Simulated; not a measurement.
# HfZr3Se8: a closer look at a trial structure

This session takes a relaxed cell of HfZr3Se8 and sets out to get its elastic tensor and locate the band edges and the effective masses.

Computed with an electronic-structure code (DFT PBE, scalar-relativistic, plane waves, PAW, unless a step's input says otherwise).

## 1. The starting structure

Symmetry: P-3m1, No. 164, trigonal system. Conventional cell: a = 3.792 Å, b = 3.792 Å, c = 27.706 Å, α = 90.00°, β = 90.00°, γ = 120.00°. Zr (site symmetry -3m) has 6 Se at 2.70 Å in its first shell of neighbours. Around Zr (site symmetry 3m) lie 6 Se at 2.70 Å. Hf (site symmetry -3m) has 6 Se at 2.69 Å in its first shell of neighbours. Se (site symmetry 3m) has 3 Zr at 2.70 Å in its first shell of neighbours. Around Se (site symmetry 3m) lie 3 Hf at 2.69 Å.

As a file:

```cif
data_structure
_symmetry_space_group_name_H-M 'P-3m1'
_symmetry_Int_Tables_number 164
_cell_length_a 3.7919
_cell_length_b 3.7919
_cell_length_c 27.7063
_cell_angle_alpha 90.000
_cell_angle_beta 90.000
_cell_angle_gamma 120.000
_cell_volume 345.00
loop_
_atom_site_label
_atom_site_type_symbol
_atom_site_symmetry_multiplicity
_atom_site_Wyckoff_symbol
_atom_site_fract_x
_atom_site_fract_y
_atom_site_fract_z
_atom_site_occupancy
Zr1 Zr 1 a 0.00000 0.00000 0.00000 1
Zr2 Zr 2 c 0.00000 0.00000 0.24878 1
Hf1 Hf 1 b 0.00000 0.00000 0.50000 1
Se1 Se 2 d 0.66667 0.33333 0.19154 1
Se2 Se 2 d 0.66667 0.33333 0.44342 1
Se3 Se 2 d 0.66667 0.33333 0.69398 1
Se4 Se 2 d 0.66667 0.33333 0.94276 1
```

It is the end of an earlier relaxation with the same method, from a generated guess; it is a trial structure. At a tolerance of 0.02 Å it has space group P-3m1 (No. 164); it has 28.75 Å³/atom, an uncorrected energy of -1.36 eV/atom over the elements and, on its mesh, gap 0.41 eV.

## 2. Strained cells: the elastic tensor

The input, input.yaml:

```yaml
crystal:
  lattice:
    - [3.7918824889, 0.0, 0.0]
    - [-1.8959412445, 3.2838665635, 0.0]
    - [0.0, 0.0, 27.725196197]
  atoms:
    - { symbol: Zr, position: [0.0, 0.0, 0.0] }
    - { symbol: Zr, position: [0.0, 0.0, 0.2486303465] }
    - { symbol: Zr, position: [0.0, 0.0, 0.7513696535] }
    - { symbol: Hf, position: [0.0, 0.0, 0.5] }
    - { symbol: Se, position: [0.6666666667, 0.3333333333, 0.1914197275] }
    - { symbol: Se, position: [0.6666666667, 0.3333333333, 0.4434551009] }
    - { symbol: Se, position: [0.6666666667, 0.3333333333, 0.6941595729] }
    - { symbol: Se, position: [0.6666666667, 0.3333333333, 0.9427881191] }
    - { symbol: Se, position: [0.3333333333, 0.6666666667, 0.0572118809] }
    - { symbol: Se, position: [0.3333333333, 0.6666666667, 0.3058404271] }
    - { symbol: Se, position: [0.3333333333, 0.6666666667, 0.5565448991] }
    - { symbol: Se, position: [0.3333333333, 0.6666666667, 0.8085802725] }
basis:
  ecutwfc: 420
kpoints:
  mp_grid: { grid: [12, 12, 2] }
hamiltonian:
  xc: pbe
scf:
  occupations: { method: fixed }
output:
  forces: true
  stress: true
  eigenvalues: true
elastic:
  mode: relaxed_ion
  stencil: two_point
```

Run with:

```sh
> dft run input.yaml --threads 4 --pin off --max-ram 8192MiB --backend cpu --events-out ev --progress --plain --runs-dir out
```

Output:

```text
Warning: RAYON_NUM_THREADS=4 ignored (pool sized by the plan → 4); use --threads N
Engine: dft, aarch64-unknown-linux-gnu
Pseudopotentials: kind: paw
Pseudopotential: Zr, paw, valence charge 12, recommended cutoff 420 eV (normal), Zr.paw
Pseudopotential: Hf, paw, valence charge 26, recommended cutoff 420 eV (normal), Hf.paw
Pseudopotential: Se, paw, valence charge 16, recommended cutoff 420 eV (normal), Se.paw
Functional definition: PBE
  parameter kappa = 0.804
  parameter beta = 0.06672455060314922
  exchange = pbe_x(kappa = kappa, mu = beta*pi^2/3)
  correlation = pbe_c(beta = beta)
Crystal: 12 atoms, lattice volume = 345.235 Å³
Basis set: ecut = 420 eV, 6753 PW (Γ), exchange–correlation on 54×54×384 points (8 copies of the dense FFT grid, shifted against one another)
Bands: 114, of which v1, the nominal top of the filled ones, is band 95 counted from 1 (94 counted from 0)
Symmetry: 12 space group operations
Space group: P-3m1 (ITA 164), of the structure as read, at distance tolerance 7.0e-5 Å
k-points: 38 of 288
Non-local potential: Zr, projectors of the file, l = 0: 3, l = 1: 2, l = 2: 2, l = 3: 2
Non-local potential: Hf, projectors of the file, l = 0: 3, l = 1: 2, l = 2: 2, l = 3: 3
Non-local potential: Se, projectors of the file, l = 0: 2, l = 1: 2, l = 2: 3, l = 3: 1
PAW form: soft (Blöchl's): semilocal exchange-correlation on the pseudo side does not see the compensation charge
PAW one-centre angular grid: Zr, 590 points (default); XC on 64 Gauss nodes
PAW one-centre angular grid: Hf, 590 points (default); XC on 64 Gauss nodes
PAW one-centre angular grid: Se, 590 points (default); XC on 64 Gauss nodes
Initial density: superposition of atomic densities (neutral atoms: chi_scale 0, normalization atom), corrected by the library's trained network
Initial wavefunctions: pseudopotential atomic-orbital guess
Functional: x = pbe(κ = 0.804, μ = 0.2195149727645171), c = pbe(β = 0.06672455060314922)
SCF iter   1: F=—  HF=-72041.766398 eV  |F-HF|=—  |Δ(HF+E_count)|=         —  Δρ=1.27e-3  dr2=1.01e-2  ethr=1.77e-3  ⟨swp⟩=4.2  Hψ=12337  notcnv=0  defer=537
preconditioner: auto → Resta (q_TF=auto, 2.470 Å⁻¹)  ε∞=4.7  [insulator: Δε(μ)=0.417 eV  Ē_g=9.196 eV  n_scr=98 (ndim 8)  ℏωp=17.7 eV  f_vac=0.188  ε∞_Penn≈4.7]
SCF iter   2: F=—  HF=-72041.765544 eV  |F-HF|=—  |Δ(HF+E_count)|=   8.55e-4  Δρ=7.36e-4  dr2=1.47e-3  ethr=5.31e-6  ⟨swp⟩=2.0  Hψ=6947  notcnv=0  defer=642
SCF iter   3: F=—  HF=-72041.766216 eV  |F-HF|=—  |Δ(HF+E_count)|=   6.72e-4  Δρ=3.38e-4  dr2=5.92e-4  ethr=7.74e-7  ⟨swp⟩=2.0  Hψ=4789  notcnv=0  defer=631
SCF iter   4: F=—  HF=-72041.766560 eV  |F-HF|=—  |Δ(HF+E_count)|=   3.44e-4  Δρ=8.80e-5  dr2=1.35e-4  ethr=3.11e-7  ⟨swp⟩=2.0  Hψ=4882  notcnv=0  defer=556
SCF iter   5: F=—  HF=-72041.766568 eV  |F-HF|=—  |Δ(HF+E_count)|=   8.07e-6  Δρ=5.27e-5  dr2=3.24e-5  ethr=7.12e-8  ⟨swp⟩=2.0  Hψ=5268  notcnv=0  defer=510
SCF iter   6: F=—  HF=-72041.766534 eV  |F-HF|=—  |Δ(HF+E_count)|=   3.44e-5  Δρ=2.22e-5  dr2=5.23e-6  ethr=1.70e-8  ⟨swp⟩=2.0  Hψ=6481  notcnv=0  defer=510
SCF iter   7: F=—  HF=-72041.766763 eV  |F-HF|=—  |Δ(HF+E_count)|=   2.30e-4  Δρ=9.11e-6  dr2=6.28e-7  ethr=2.75e-9  ⟨swp⟩=2.0  Hψ=7116  notcnv=0  defer=510
SCF iter   8: F=—  HF=-72041.766764 eV  |F-HF|=—  |Δ(HF+E_count)|=   2.35e-7  Δρ=6.45e-6  dr2=2.82e-7  ethr=3.30e-10  ⟨swp⟩=2.4  Hψ=7447  notcnv=0  defer=510
SCF iter   9: F=—  HF=-72041.766764 eV  |F-HF|=—  |Δ(HF+E_count)|=   7.53e-8  Δρ=1.88e-6  dr2=2.66e-8  ethr=1.48e-10  ⟨swp⟩=2.7  Hψ=7475  notcnv=0  defer=510
SCF iter  10: F=—  HF=-72041.766764 eV  |F-HF|=—  |Δ(HF+E_count)|=   8.32e-9  Δρ=8.03e-7  dr2=3.29e-9  ethr=1.40e-11  ⟨swp⟩=2.1  Hψ=6678  notcnv=0  defer=510
SCF iter  11: F=—  HF=-72041.766764 eV  |F-HF|=—  |Δ(HF+E_count)|=   6.11e-9  Δρ=3.38e-7  dr2=7.62e-10  ethr=1.73e-12  ⟨swp⟩=2.0  Hψ=7432  notcnv=0  defer=510
SCF iter  12: F=—  HF=-72041.766764 eV  |F-HF|=—  |Δ(HF+E_count)|=  5.97e-10  Δρ=1.23e-7  dr2=1.07e-10  ethr=4.01e-13 (applied; sched 1.00e-12)  ⟨swp⟩=2.0  Hψ=7280  notcnv=0  defer=510
SCF iter  13: F=—  HF=-72041.766764 eV  |F-HF|=—  |Δ(HF+E_count)|=  1.02e-10  Δρ=5.73e-8  dr2=3.25e-11  ethr=5.64e-14 (applied; sched 1.00e-12)  ⟨swp⟩=2.0  Hψ=5304  notcnv=0  defer=510
SCF iter  14: F=—  HF=-72041.766764 eV  |F-HF|=—  |Δ(HF+E_count)|=  2.91e-11  Δρ=2.42e-8  dr2=6.16e-12  ethr=1.71e-14 (applied; sched 1.00e-12)  ⟨swp⟩=2.0  Hψ=7280  notcnv=0  defer=510
SCF iter  15: F=—  HF=-72041.766764 eV  |F-HF|=—  |Δ(HF+E_count)|=    0.00e0  Δρ=1.29e-8  dr2=2.33e-12  ethr=3.24e-15 (applied; sched 1.00e-12)  ⟨swp⟩=2.5  Hψ=7472  notcnv=0  defer=510
SCF iter  16: F=—  HF=-72041.766764 eV  |F-HF|=—  |Δ(HF+E_count)|=  1.46e-11  Δρ=4.91e-9  dr2=1.55e-13  ethr=1.22e-15 (applied; sched 1.00e-12)  ⟨swp⟩=2.0  Hψ=7432  notcnv=0  defer=510
SCF iter  17: F=—  HF=-72041.766764 eV  |F-HF|=—  |Δ(HF+E_count)|=  2.91e-11  Δρ=3.17e-9  dr2=1.23e-13  ethr=1.00e-12  ⟨swp⟩=10.7  Hψ=20441  notcnv=0
SCF iter  18: F=-72041.766764 eV  HF=-72041.766764 eV  |F-HF|=0.00e0  |Δ(HF+E_count)|=  1.46e-11  Δρ=1.63e-9  dr2=2.24e-14  ethr=1.00e-12  ⟨swp⟩=4.0  Hψ=13737  notcnv=0
SCF 1 converged in 18 iterations: F = -72041.766764 eV  dr2 = 2.24e-14
relax step   1: F+E_penalty+E_count = -72041.76676361 eV  Δ(F+E_penalty+E_count) = +0.000e0 eV  max|allowed force component| = 7.100e-4 eV/Å  Δτ_max = 0.0000 Å  (18 SCF iters, accepted)
Initial density: handed on by an earlier stage of this run
Initial wavefunctions: pseudopotential atomic-orbital guess (no wavefunctions were taken with the density)
iter 1 solved again at ethr=5.52e-6 eV; its pass at ethr=3.10e-3 eV (dr2=1.05e-2 eV) is discarded
SCF iter   1: F=—  HF=-72041.769881 eV  |F-HF|=—  |Δ(HF+E_count)|=         —  Δρ=1.62e-3  dr2=1.21e-2  ethr=5.52e-6  ⟨swp⟩=2.4  Hψ=18381  notcnv=0  defer=636
preconditioner: auto → Resta (q_TF=auto, 2.470 Å⁻¹)  ε∞=4.7  [insulator: Δε(μ)=0.407 eV  Ē_g=9.169 eV  n_scr=98 (ndim 8)  ℏωp=17.7 eV  f_vac=0.188  ε∞_Penn≈4.7]
SCF iter   2: F=—  HF=-72041.766867 eV  |F-HF|=—  |Δ(HF+E_count)|=   3.01e-3  Δρ=6.87e-4  dr2=1.05e-3  ethr=5.52e-6  ⟨swp⟩=2.0  Hψ=4808  notcnv=0  defer=646
SCF iter   3: F=—  HF=-72041.766543 eV  |F-HF|=—  |Δ(HF+E_count)|=   3.23e-4  Δρ=1.40e-4  dr2=6.14e-5  ethr=5.55e-7  ⟨swp⟩=2.0  Hψ=7350  notcnv=0  defer=636
SCF iter   4: F=—  HF=-72041.766524 eV  |F-HF|=—  |Δ(HF+E_count)|=   1.95e-5  Δρ=4.25e-5  dr2=5.99e-6  ethr=3.23e-8  ⟨swp⟩=2.0  Hψ=7430  notcnv=0  defer=512
SCF iter   5: F=—  HF=-72041.766763 eV  |F-HF|=—  |Δ(HF+E_count)|=   2.39e-4  Δρ=2.17e-5  dr2=2.53e-6  ethr=3.15e-9  ⟨swp⟩=2.8  Hψ=7501  notcnv=0  defer=512
SCF iter   6: F=—  HF=-72041.766763 eV  |F-HF|=—  |Δ(HF+E_count)|=   4.69e-8  Δρ=8.06e-6  dr2=6.61e-7  ethr=1.33e-9  ⟨swp⟩=3.0  Hψ=7616  notcnv=0  defer=512
SCF iter   7: F=—  HF=-72041.766763 eV  |F-HF|=—  |Δ(HF+E_count)|=   2.68e-8  Δρ=3.47e-6  dr2=1.61e-7  ethr=3.48e-10  ⟨swp⟩=2.0  Hψ=5719  notcnv=0  defer=512
SCF iter   8: F=—  HF=-72041.766763 eV  |F-HF|=—  |Δ(HF+E_count)|=   1.08e-7  Δρ=1.36e-6  dr2=1.28e-8  ethr=8.45e-11  ⟨swp⟩=2.0  Hψ=7278  notcnv=0  defer=512
SCF iter   9: F=—  HF=-72041.766763 eV  |F-HF|=—  |Δ(HF+E_count)|=   1.18e-8  Δρ=5.70e-7  dr2=1.45e-9  ethr=6.73e-12  ⟨swp⟩=2.0  Hψ=7278  notcnv=0  defer=512
SCF iter  10: F=—  HF=-72041.766763 eV  |F-HF|=—  |Δ(HF+E_count)|=   2.21e-9  Δρ=1.77e-7  dr2=2.18e-10  ethr=7.63e-13 (applied; sched 1.00e-12)  ⟨swp⟩=2.0  Hψ=7431  notcnv=0  defer=512
SCF iter  11: F=—  HF=-72041.766763 eV  |F-HF|=—  |Δ(HF+E_count)|=  4.66e-10  Δρ=8.94e-8  dr2=9.98e-11  ethr=1.15e-13 (applied; sched 1.00e-12)  ⟨swp⟩=2.1  Hψ=7139  notcnv=0  defer=512
SCF iter  12: F=—  HF=-72041.766763 eV  |F-HF|=—  |Δ(HF+E_count)|=  5.82e-11  Δρ=4.67e-8  dr2=2.13e-11  ethr=5.25e-14 (applied; sched 1.00e-12)  ⟨swp⟩=2.0  Hψ=5274  notcnv=0  defer=512
SCF iter  13: F=—  HF=-72041.766763 eV  |F-HF|=—  |Δ(HF+E_count)|=  2.91e-11  Δρ=1.99e-8  dr2=2.41e-12  ethr=1.12e-14 (applied; sched 1.00e-12)  ⟨swp⟩=2.0  Hψ=5276  notcnv=0  defer=512
SCF iter  14: F=—  HF=-72041.766763 eV  |F-HF|=—  |Δ(HF+E_count)|=  2.91e-11  Δρ=7.84e-9  dr2=5.81e-13  ethr=1.27e-15 (applied; sched 1.00e-12)  ⟨swp⟩=2.2  Hψ=5403  notcnv=0  defer=512
SCF iter  15: F=—  HF=-72041.766763 eV  |F-HF|=—  |Δ(HF+E_count)|=    0.00e0  Δρ=4.65e-9  dr2=1.64e-13  ethr=3.06e-16 (applied; sched 1.00e-12)  ⟨swp⟩=2.5  Hψ=7468  notcnv=0  defer=512
SCF iter  16: F=-72041.766763 eV  HF=-72041.766763 eV  |F-HF|=0.00e0  |Δ(HF+E_count)|=  1.46e-11  Δρ=1.57e-9  dr2=1.66e-14  ethr=1.00e-12  ⟨swp⟩=4.1  Hψ=13615  notcnv=0
SCF 2 converged in 16 iterations: F = -72041.766763 eV  dr2 = 1.66e-14
relax step   2: F+E_penalty+E_count = -72041.76676296 eV  Δ(F+E_penalty+E_count) = +6.445e-7 eV  max|allowed force component| = 1.683e-3 eV/Å  Δτ_max = 0.0002 Å  (16 SCF iters, rejected (line search))
Initial wavefunctions: those handed on with the density
iter 1 solved again at ethr=1.87e-10 eV; its pass at ethr=3.10e-3 eV (dr2=3.56e-7 eV) is discarded
SCF iter   1: F=—  HF=-72041.766806 eV  |F-HF|=—  |Δ(HF+E_count)|=         —  Δρ=1.05e-5  dr2=3.50e-7  ethr=1.87e-10  ⟨swp⟩=2.0  Hψ=12237  notcnv=0  defer=512
preconditioner: auto → Resta (q_TF=auto, 2.470 Å⁻¹)  ε∞=4.7  [insulator: Δε(μ)=0.411 eV  Ē_g=9.169 eV  n_scr=98 (ndim 8)  ℏωp=17.7 eV  f_vac=0.188  ε∞_Penn≈4.7]
SCF iter   2: F=—  HF=-72041.766764 eV  |F-HF|=—  |Δ(HF+E_count)|=   4.25e-5  Δρ=4.76e-6  dr2=6.63e-8  ethr=1.84e-10  ⟨swp⟩=2.0  Hψ=4928  notcnv=0  defer=512
SCF iter   3: F=—  HF=-72041.766764 eV  |F-HF|=—  |Δ(HF+E_count)|=   1.61e-8  Δρ=1.05e-6  dr2=7.43e-9  ethr=3.49e-11  ⟨swp⟩=2.0  Hψ=7268  notcnv=0  defer=512
SCF iter   4: F=—  HF=-72041.766764 eV  |F-HF|=—  |Δ(HF+E_count)|=  5.09e-10  Δρ=5.46e-7  dr2=2.11e-9  ethr=3.91e-12  ⟨swp⟩=2.7  Hψ=6848  notcnv=0  defer=512
SCF iter   5: F=—  HF=-72041.766764 eV  |F-HF|=—  |Δ(HF+E_count)|=  2.18e-10  Δρ=3.05e-7  dr2=1.05e-9  ethr=1.11e-12  ⟨swp⟩=2.0  Hψ=4896  notcnv=0  defer=512
SCF iter   6: F=—  HF=-72041.766764 eV  |F-HF|=—  |Δ(HF+E_count)|=  2.91e-11  Δρ=1.00e-7  dr2=9.96e-11  ethr=5.55e-13 (applied; sched 1.00e-12)  ⟨swp⟩=2.0  Hψ=4724  notcnv=0  defer=512
SCF iter   7: F=—  HF=-72041.766764 eV  |F-HF|=—  |Δ(HF+E_count)|=  2.91e-11  Δρ=5.07e-8  dr2=1.92e-11  ethr=5.24e-14 (applied; sched 1.00e-12)  ⟨swp⟩=2.0  Hψ=7420  notcnv=0  defer=512
SCF iter   8: F=—  HF=-72041.766764 eV  |F-HF|=—  |Δ(HF+E_count)|=    0.00e0  Δρ=1.91e-8  dr2=2.58e-12  ethr=1.01e-14 (applied; sched 1.00e-12)  ⟨swp⟩=2.1  Hψ=7423  notcnv=0  defer=512
SCF iter   9: F=—  HF=-72041.766764 eV  |F-HF|=—  |Δ(HF+E_count)|=  2.91e-11  Δρ=9.96e-9  dr2=4.74e-13  ethr=1.36e-15 (applied; sched 1.00e-12)  ⟨swp⟩=2.3  Hψ=7431  notcnv=0  defer=512
SCF iter  10: F=-72041.766764 eV  HF=-72041.766764 eV  |F-HF|=1.46e-11  |Δ(HF+E_count)|=  1.46e-11  Δρ=4.11e-9  dr2=9.55e-14  ethr=1.00e-12  ⟨swp⟩=4.5  Hψ=14935  notcnv=0
SCF 3 converged in 10 iterations: F = -72041.766764 eV  dr2 = 9.55e-14
relax step   3: F+E_penalty+E_count = -72041.76676377 eV  Δ(F+E_penalty+E_count) = -1.592e-7 eV  max|allowed force component| = 8.352e-6 eV/Å  Δτ_max = 0.0001 Å  (10 SCF iters, accepted)
[... 36 lines left out ...]
relax step   1: F+E_penalty+E_count = -72041.76621902 eV  Δ(F+E_penalty+E_count) = +0.000e0 eV  max|allowed force component| = 1.699e-2 eV/Å  Δτ_max = 0.0000 Å  (16 SCF iters, accepted)
[... 16 lines left out ...]
relax step   2: F+E_penalty+E_count = -72041.76635321 eV  Δ(F+E_penalty+E_count) = -1.342e-4 eV  max|allowed force component| = 2.335e-3 eV/Å  Δτ_max = 0.0019 Å  (13 SCF iters, accepted)
[... 12 lines left out ...]
relax step   3: F+E_penalty+E_count = -72041.76635645 eV  Δ(F+E_penalty+E_count) = -3.245e-6 eV  max|allowed force component| = 8.143e-4 eV/Å  Δτ_max = 0.0003 Å  (10 SCF iters, accepted)
[... 11 lines left out ...]
relax step   4: F+E_penalty+E_count = -72041.76635693 eV  Δ(F+E_penalty+E_count) = -4.718e-7 eV  max|allowed force component| = 1.894e-5 eV/Å  Δτ_max = 0.0002 Å  (10 SCF iters, accepted)
[... 32 lines left out ...]
relax step   1: F+E_penalty+E_count = -72041.76622645 eV  Δ(F+E_penalty+E_count) = +0.000e0 eV  max|allowed force component| = 1.682e-2 eV/Å  Δτ_max = 0.0000 Å  (16 SCF iters, accepted)
iter 1 solved again at ethr=3.17e-8 eV; its pass at ethr=3.10e-3 eV (dr2=6.03e-5 eV) is discarded
SCF iter   1: F=—  HF=-72041.766194 eV  |F-HF|=—  |Δ(HF+E_count)|=         —  Δρ=1.41e-4  dr2=5.90e-5  ethr=3.17e-8  ⟨swp⟩=2.0  Hψ=27485  notcnv=0  defer=1191
preconditioner: auto → Resta (q_TF=auto, 2.469 Å⁻¹)  ε∞=4.7  [insulator: Δε(μ)=0.416 eV  Ē_g=9.164 eV  n_scr=98 (ndim 8)  ℏωp=17.6 eV  f_vac=0.189  ε∞_Penn≈4.7]
SCF iter   2: F=—  HF=-72041.766136 eV  |F-HF|=—  |Δ(HF+E_count)|=   5.79e-5  Δρ=6.66e-5  dr2=1.25e-5  ethr=3.11e-8  ⟨swp⟩=2.0  Hψ=10597  notcnv=0  defer=1191
SCF iter   3: F=—  HF=-72041.766362 eV  |F-HF|=—  |Δ(HF+E_count)|=   2.26e-4  Δρ=1.34e-5  dr2=1.01e-6  ethr=6.56e-9  ⟨swp⟩=2.1  Hψ=16322  notcnv=0  defer=1191
SCF iter   4: F=—  HF=-72041.766363 eV  |F-HF|=—  |Δ(HF+E_count)|=   1.01e-7  Δρ=6.80e-6  dr2=2.98e-7  ethr=5.32e-10  ⟨swp⟩=3.0  Hψ=16783  notcnv=0  defer=1191
SCF iter   5: F=—  HF=-72041.766362 eV  |F-HF|=—  |Δ(HF+E_count)|=   1.16e-8  Δρ=2.20e-6  dr2=3.87e-8  ethr=1.57e-10  ⟨swp⟩=2.0  Hψ=11911  notcnv=0  defer=1191
SCF iter   6: F=—  HF=-72041.766363 eV  |F-HF|=—  |Δ(HF+E_count)|=   7.52e-9  Δρ=1.05e-6  dr2=1.19e-8  ethr=2.04e-11  ⟨swp⟩=2.0  Hψ=13000  notcnv=0  defer=1191
SCF iter   7: F=—  HF=-72041.766363 eV  |F-HF|=—  |Δ(HF+E_count)|=   1.91e-9  Δρ=4.65e-7  dr2=1.62e-9  ethr=6.28e-12  ⟨swp⟩=2.1  Hψ=16788  notcnv=0  defer=1191
SCF iter   8: F=—  HF=-72041.766363 eV  |F-HF|=—  |Δ(HF+E_count)|=  6.26e-10  Δρ=1.75e-7  dr2=1.70e-10  ethr=8.51e-13 (applied; sched 1.00e-12)  ⟨swp⟩=2.0  Hψ=16787  notcnv=0  defer=1191
SCF iter   9: F=—  HF=-72041.766363 eV  |F-HF|=—  |Δ(HF+E_count)|=  2.76e-10  Δρ=6.55e-8  dr2=2.31e-11  ethr=8.96e-14 (applied; sched 1.00e-12)  ⟨swp⟩=2.0  Hψ=16439  notcnv=0  defer=1191
SCF iter  10: F=—  HF=-72041.766363 eV  |F-HF|=—  |Δ(HF+E_count)|=  2.91e-11  Δρ=3.03e-8  dr2=4.94e-12  ethr=1.21e-14 (applied; sched 1.00e-12)  ⟨swp⟩=2.0  Hψ=16439  notcnv=0  defer=1191
SCF iter  11: F=—  HF=-72041.766363 eV  |F-HF|=—  |Δ(HF+E_count)|=  2.91e-11  Δρ=1.16e-8  dr2=2.00e-12  ethr=2.60e-15 (applied; sched 1.00e-12)  ⟨swp⟩=2.1  Hψ=16809  notcnv=0  defer=1191
SCF iter  12: F=—  HF=-72041.766363 eV  |F-HF|=—  |Δ(HF+E_count)|=    0.00e0  Δρ=6.04e-9  dr2=1.88e-13  ethr=1.05e-15 (applied; sched 1.00e-12)  ⟨swp⟩=2.0  Hψ=12999  notcnv=0  defer=1191
SCF iter  13: F=-72041.766363 eV  HF=-72041.766363 eV  |F-HF|=0.00e0  |Δ(HF+E_count)|=    0.00e0  Δρ=2.04e-9  dr2=2.40e-14  ethr=1.00e-12  ⟨swp⟩=4.0  Hψ=30383  notcnv=0
SCF 11 converged in 13 iterations: F = -72041.766363 eV  dr2 = 2.40e-14
relax step   2: F+E_penalty+E_count = -72041.76636250 eV  Δ(F+E_penalty+E_count) = -1.361e-4 eV  max|allowed force component| = 7.385e-4 eV/Å  Δτ_max = 0.0020 Å  (13 SCF iters, accepted)
Step cancelled. What follows is not a result of the run: it is the report of the last solve that finished, which converged after 13 SCF iterations.
Free energy (F): -72041.766363 eV
Harris-Foulkes:  -72041.766363 eV  (|F-HF|=0.00e0)
Internal energy: -72041.766363 eV  (E = F + TS)
E sigma→0 (E₀):  -72041.766363 eV
Fermi energy:    7.496134 eV
--- Per-component energies (eV) ---
  E_band       = -3912.448569
  E_kinetic    = 2363.683115
  E_local      = -38423.188927  (includes V_loc(G=0)·N_el)
  E_nonlocal   = -5778.866996
  E_hartree    = 18303.588939
  E_xc         = -1619.834086
  E_vxc        = -1625.400490  (∫ρ·V_xc dr)
  E_paw        = -31074.026401  (= ΣΔE_a)
  E_vpaw       = 2944.151525  (= ΣTr[D̂ρ^β])
  E_aug_tail   = -0.004686  (compensation charges beyond the density's cutoff)
  E_ewald      = -15813.117320
  E_smearing   = -0.000000  (= −TS)
  E_closure    = 0.000000  (closes the sum)
  Σ components = -72041.766363   (vs F -72041.766363, Δ=0.00e0)
--- Forces (eV/Å), atoms counted from 1 ---
  atom   1  Zr     0.00000000     0.00000000     0.00000000
  atom   2  Zr    -0.00000000     0.00000139    -0.00014237
  atom   3  Zr     0.00000000    -0.00000139     0.00014237
  atom   4  Hf     0.00000000     0.00000000     0.00000000
  atom   5  Se     0.00000000    -0.00019038     0.00072267
  atom   6  Se     0.00000000    -0.00010651     0.00073848
  atom   7  Se     0.00000000    -0.00019250     0.00057695
  atom   8  Se     0.00000000    -0.00019158     0.00064528
  atom   9  Se    -0.00000000     0.00019158    -0.00064528
  atom  10  Se    -0.00000000     0.00019250    -0.00057695
  atom  11  Se    -0.00000000     0.00010651    -0.00073848
  atom  12  Se    -0.00000000     0.00019038    -0.00072267
  max |Σ_I F_I| component: 5.42e-20 eV/Å
End of that report.
Error: SIGTERM received: cancelled by the caller after 2 completed ionic steps
```

It took 10 min on 4 threads of Arm Neoverse V1, shared host.

Time ran out before the run ended; nothing from it is used below.

(Part 1 of 2 ends here.)
